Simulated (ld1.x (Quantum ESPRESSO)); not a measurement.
# An ultrasoft potential for thorium, from input to tests

Do these settings give a usable potential? It is generated, then checked for transferability, scattering, ghosts and hardness.

Program: ld1.x (Quantum ESPRESSO) 7.5. Reference atom: LDA (PW92), scalar-relativistic, spherical and spin-unpolarised. All values are calculated.

## 1. Settings

Typed settings, in words:

| Item | Value |
| --- | --- |
| element | thorium (Th, Z = 90) |
| type | ultrasoft |
| frozen core | [Xe] 4f14 5d10 |
| valence charge | 12 |
| reference configuration | 5f0 6s2 6p6 6d2 7s2 7p0 |
| partial waves | 6s (bound): rcut 1.95, rcutus 2.15 bohr; 7s (bound): rcut 1.95, rcutus 2.15 bohr; 6p (bound): rcut 2.40, rcutus 3.10 bohr; 7p (bound, empty): rcut 2.40, rcutus 3.10 bohr; 6d (bound): rcut 2.15, rcutus 2.70 bohr; 6d channel at 0.4 Ry: rcut 2.15, rcutus 2.70 bohr; 5f (bound, empty): rcut 1.65, rcutus 1.85 bohr; 5f channel at 4.35 Ry: rcut 1.65, rcutus 1.85 bohr |
| local potential | all-electron potential smoothed inside 2.45 bohr (lloc = -1) |
| core correction | not asked for |
| augmentation charge | PSQ, radius 1.40 bohr |

The outer shells as boxes (Hund's rule for the drawing; the calculation is spin-unpolarised):

```
[Xe] core
4f [↑↓][↑↓][↑↓][↑↓][↑↓][↑↓][↑↓]
5d [↑↓][↑↓][↑↓][↑↓][↑↓]
5f [  ][  ][  ][  ][  ][  ][  ]
6s [↑↓]
6p [↑↓][↑↓][↑↓]
6d [↑ ][↑ ][  ][  ][  ]
7s [↑↓]
7p [  ][  ][  ]
```

The nodes and maxima of the atom's own shells, from an earlier all-electron run, set the scale for the radii.

All-electron outer shells of the reference configuration (LDA (PW92), scalar-relativistic, ld1.x):

```
shell  level (eV)  outermost node (bohr)  outermost maximum (bohr)
   5p     -190.54                   0.42                      0.73
   5d      -90.97                   0.44                      0.84
   6s      -46.17                   0.81                      1.40
   6p      -23.48                   0.92                      1.67
   7s       -4.57                   1.82                      3.49
   5f       -3.99                   0.46                      1.15
   6d       -3.21                   1.13                      2.43
   7p       -1.33                   2.27                      4.89
```

## 2. Generating the potential

Input file Th.in:

```
 &input
   title='Th', zed=90., rel=1, dft='PW', iswitch=3,
   config='[Rn] 5f0 6d2 7s2 7p0',
   nld=4, rlderiv=3.35, eminld=-5.0, emaxld=5.0, deld=0.02
 /
 &inputp
   pseudotype=3, tm=.true., lloc=-1, rcloc=2.45,
   nlcc=.false.,
   which_augfun='PSQ', rmatch_augfun=1.40,
   file_pseudopw='Th.UPF', file_wfcaegen='ae.wfc', file_wfcncgen='nc.wfc', file_beta='beta', file_chi='chi', file_wfcusgen='us.wfc'
 /
8
6S  1  0   2.00   0.00  1.95  2.15  0.0
7S  2  0   2.00   0.00  1.95  2.15  0.0
6P  2  1   6.00   0.00  2.40  3.10  0.0
7P  3  1   0.00   0.00  2.40  3.10  0.0
6D  3  2   2.00   0.00  2.15  2.70  0.0
6D  3  2   0.00   0.40  2.15  2.70  0.0
5F  4  3   0.00   0.00  1.65  1.85  0.0
5F  4  3   0.00   4.35  1.65  1.85  0.0
 &test
   configts(1)='5f0 6s2 6p6 6d2 7s2 7p0'
 /
```

Command:

```console
ld1.x < Th.in > Th.out
```

Output in Th.out (without the banner and most projector matrices):

```text
     Program LD1 v.7.5
     --------------------------- All-electron run ----------------------------

     Th
     scalar relativistic calculation

     atomic number is 90.00
     dft =PW   lsd =0 sic =0 latt =0  beta=0.20 tr2=1.0E-14
     Exchange-correlation= PW
                           (   1   4   0   0   0   0   0)
     mesh =1289 r(mesh) =  99.50325 a.u. xmin = -7.00 dx = 0.01250
     1 Ry =  13.60569312 eV, c = 137.03599908

     n l     nl                  e(Ry)          e(Ha)          e(eV)
     1 0     1S 1( 2.00)     -8083.4822     -4041.7411   -109981.3781
     2 0     2S 1( 2.00)     -1499.0391      -749.5196    -20395.4662
     2 1     2P 1( 6.00)     -1254.3361      -627.1680    -17066.1114
     3 0     3S 1( 2.00)      -375.6825      -187.8413     -5111.4212
     3 1     3P 1( 6.00)      -307.4048      -153.7024     -4182.4548
     4 0     4S 1( 2.00)       -94.3929       -47.1964     -1284.2807
     4 1     4P 1( 6.00)       -72.0763       -36.0381      -980.6476
     3 2     3D 1(10.00)      -246.2372      -123.1186     -3350.2279
     5 0     5S 1( 2.00)       -20.8263       -10.4132      -283.3567
     5 1     5P 1( 6.00)       -14.0047        -7.0024      -190.5438
     4 2     4D 1(10.00)       -48.9798       -24.4899      -666.4037
     6 0     6S 1( 2.00)        -3.3934        -1.6967       -46.1700
     5 2     5D 1(10.00)        -6.6861        -3.3430       -90.9687
     4 3     4F 1(14.00)       -24.2337       -12.1169      -329.7169
     6 1     6P 1( 6.00)        -1.7257        -0.8628       -23.4790
     5 3     5F 1( 0.00)        -0.2934        -0.1467        -3.9922
     6 2     6D 1( 2.00)        -0.2357        -0.1178        -3.2067
     7 0     7S 1( 2.00)        -0.3357        -0.1679        -4.5675
     7 1     7P 1( 0.00)        -0.0981        -0.0490        -1.3345

     final scf error:  4.9E-16 reached in  33 iterations

     Etot =  -52868.504400 Ry,  -26434.252200 Ha, -719312.646741 eV

     Ekin =   61681.563467 Ry,   30840.781734 Ha,  839220.423884 eV
     Encl = -133416.599932 Ry,  -66708.299966 Ha,-1815225.316182 eV
     Eh   =   19746.913734 Ry,    9873.456867 Ha,  268670.448389 eV
     Exc  =    -880.381670 Ry,    -440.190835 Ha,  -11978.202833 eV

     normalization and overlap integrals

     s(1S/1S) =  1.000000  <r> =   0.0141  <r2> =    0.0003  r(max) =   0.0084
     s(2S/2S) =  1.000000  <r> =   0.0592  <r2> =    0.0042  r(max) =   0.0498
     s(2P/2P) =  1.000000  <r> =   0.0549  <r2> =    0.0037  r(max) =   0.0423
     s(3S/3S) =  1.000000  <r> =   0.1528  <r2> =    0.0267  r(max) =   0.1405
     s(3P/3P) =  1.000000  <r> =   0.1566  <r2> =    0.0285  r(max) =   0.1441
     s(4S/4S) =  1.000000  <r> =   0.3318  <r2> =    0.1242  r(max) =   0.3167
     s(4P/4P) =  1.000000  <r> =   0.3567  <r2> =    0.1445  r(max) =   0.3371
     s(3D/3D) =  1.000000  <r> =   0.1422  <r2> =    0.0236  r(max) =   0.1165
     s(5S/5S) =  1.000000  <r> =   0.6968  <r2> =    0.5426  r(max) =   0.6621
     s(5P/5P) =  1.000000  <r> =   0.7848  <r2> =    0.6911  r(max) =   0.7318
     s(4D/4D) =  1.000000  <r> =   0.3709  <r2> =    0.1583  r(max) =   0.3371
     s(6S/6S) =  1.000000  <r> =   1.5311  <r2> =    2.6167  r(max) =   1.4017
     s(5D/5D) =  1.000000  <r> =   0.9291  <r2> =    0.9805  r(max) =   0.8396
     s(4F/4F) =  1.000000  <r> =   0.3703  <r2> =    0.1610  r(max) =   0.2975
     s(6P/6P) =  1.000000  <r> =   1.8759  <r2> =    3.9574  r(max) =   1.6698
     s(5F/5F) =  1.000000  <r> =   1.5975  <r2> =    3.2013  r(max) =   1.1476
     s(6D/6D) =  1.000000  <r> =   3.1447  <r2> =   11.6763  r(max) =   2.4295
     s(7S/7S) =  1.000000  <r> =   4.0404  <r2> =   18.4067  r(max) =   3.4910
     s(7P/7P) =  1.000000  <r> =   5.8481  <r2> =   39.0542  r(max) =   4.8924

     ------------------------ End of All-electron run ------------------------

     --------------------- Generating US pseudopotential ---------------------

      Generating local potential from pseudized AE potential:
      Matching radius rcloc =   2.4500

      Local pseudo, rcloc= 2.460 Estimated cut-off energy=     4.15 Ry
      Wfc-us  6S rcutus= 2.171  Estimated cut-off energy=    11.46 Ry
      Wfc-us  7S rcutus= 2.171  Estimated cut-off energy=    22.03 Ry
      Wfc-us  6P rcutus= 3.081  Estimated cut-off energy=     9.17 Ry
      Wfc-us  7P rcutus= 3.081  Estimated cut-off energy=    17.01 Ry
      Wfc-us  6D rcutus= 2.719  Estimated cut-off energy=    15.21 Ry
      Wfc-us  6D rcutus= 2.719  Estimated cut-off energy=    16.82 Ry
      Wfc-us  5F rcutus= 1.869  Estimated cut-off energy=    45.15 Ry
      Wfc-us  5F rcutus= 1.869  Estimated cut-off energy=    40.13 Ry

     Q pseudized with Bessel functions
     Expected ecutrho=     334.4069 due to l1=  3   l2=  3

     ------------------- End of pseudopotential generation -------------------

     [... the all-electron block is printed once more ...]


     Computing logarithmic derivative in   3.34163
     Computing logarithmic derivative in   3.34163
     Computing the partial wave expansion
     R is outside the sphere for l=    0 j= 0.00
     R is outside the sphere for l=    0 j= 0.00
     R is outside the sphere for l=    1 j= 0.00
     R is outside the sphere for l=    1 j= 0.00
     R is outside the sphere for l=    2 j= 0.00
     R is outside the sphere for l=    2 j= 0.00
     R is outside the sphere for l=    3 j= 0.00
     R is outside the sphere for l=    3 j= 0.00

     ---------------------- Testing the pseudopotential ----------------------

     Th
     scalar relativistic calculation

     atomic number is 90.00   valence charge is 12.00
     dft =PW   lsd =0 sic =0 latt =0  beta=0.20 tr2=1.0E-14
     mesh =1289 r(mesh) =  99.50325 xmin = -7.00 dx = 0.01250

     n l     nl             e AE (Ry)        e PS (Ry)    De AE-PS (Ry)
     4 3     5F   1( 0.00)       -0.29342       -0.29339       -0.00003
     1 0     6S   1( 2.00)       -3.39343       -3.39340       -0.00003
     2 1     6P   1( 6.00)       -1.72567       -1.72565       -0.00003
     3 2     6D   1( 2.00)       -0.23569       -0.23568       -0.00001
     2 0     7S   1( 2.00)       -0.33570       -0.33570       -0.00001
     3 1     7P   1( 0.00)       -0.09809       -0.09808       -0.00000

     eps = 1.2E-16  iter =  6

     Etot =  -52868.504400 Ry,  -26434.252200 Ha, -719312.646741 eV
     Etotps =   -71.765191 Ry,     -35.882595 Ha,    -976.415160 eV

     Ekin =      18.556963 Ry,       9.278481 Ha,     252.480339 eV
     Encl =    -140.872568 Ry,     -70.436284 Ha,   -1916.668926 eV
     Ehrt =      56.122028 Ry,      28.061014 Ha,     763.579086 eV
     Ecxc =      -8.598399 Ry,      -4.299199 Ha,    -116.987178 eV
     Epseu=       3.026786 Ry,       1.513393 Ha,      41.181519 eV

     ---------------------- End of pseudopotential test ----------------------
```

Wall time 3.9 s (1 thread of Neoverse-V1, shared host). This counts the later configuration tests of the new file too.

All-electron and pseudo partial waves u(r) = r·R(r), from the program's wave files:

```csv
r (bohr),7s AE,7s PS,6d AE,6d PS
0.155,0.0311,-0.1366,-0.0124,0.0011
0.310,-0.0933,-0.2607,0.1693,0.0085
0.465,0.1400,-0.3614,-0.0595,0.0275
0.620,0.1668,-0.4307,-0.2517,0.0613
0.775,0.0179,-0.4644,-0.2790,0.1109
0.930,-0.1510,-0.4620,-0.1871,0.1743
1.085,-0.2585,-0.4265,-0.0410,0.2476
1.240,-0.2885,-0.3634,0.1145,0.3254
1.395,-0.2543,-0.2791,0.2560,0.4015
1.550,-0.1773,-0.1807,0.3735,0.4703
1.705,-0.0769,-0.0747,0.4646,0.5276
1.860,0.0316,0.0332,0.5310,0.5710
2.015,0.1379,0.1382,0.5761,0.6001
2.170,0.2356,0.2356,0.6034,0.6163
2.325,0.3213,0.3213,0.6164,0.6219
2.480,0.3937,0.3937,0.6185,0.6199
2.635,0.4525,0.4525,0.6122,0.6123
2.790,0.4985,0.4985,0.5998,0.5998
2.945,0.5328,0.5328,0.5828,0.5828
3.100,0.5566,0.5566,0.5626,0.5626
3.255,0.5713,0.5713,0.5404,0.5404
3.410,0.5783,0.5783,0.5168,0.5168
3.565,0.5787,0.5787,0.4926,0.4926
3.720,0.5737,0.5737,0.4681,0.4681
3.875,0.5641,0.5641,0.4437,0.4437
4.030,0.5510,0.5510,0.4196,0.4196
```

[end of part 1 of 2]
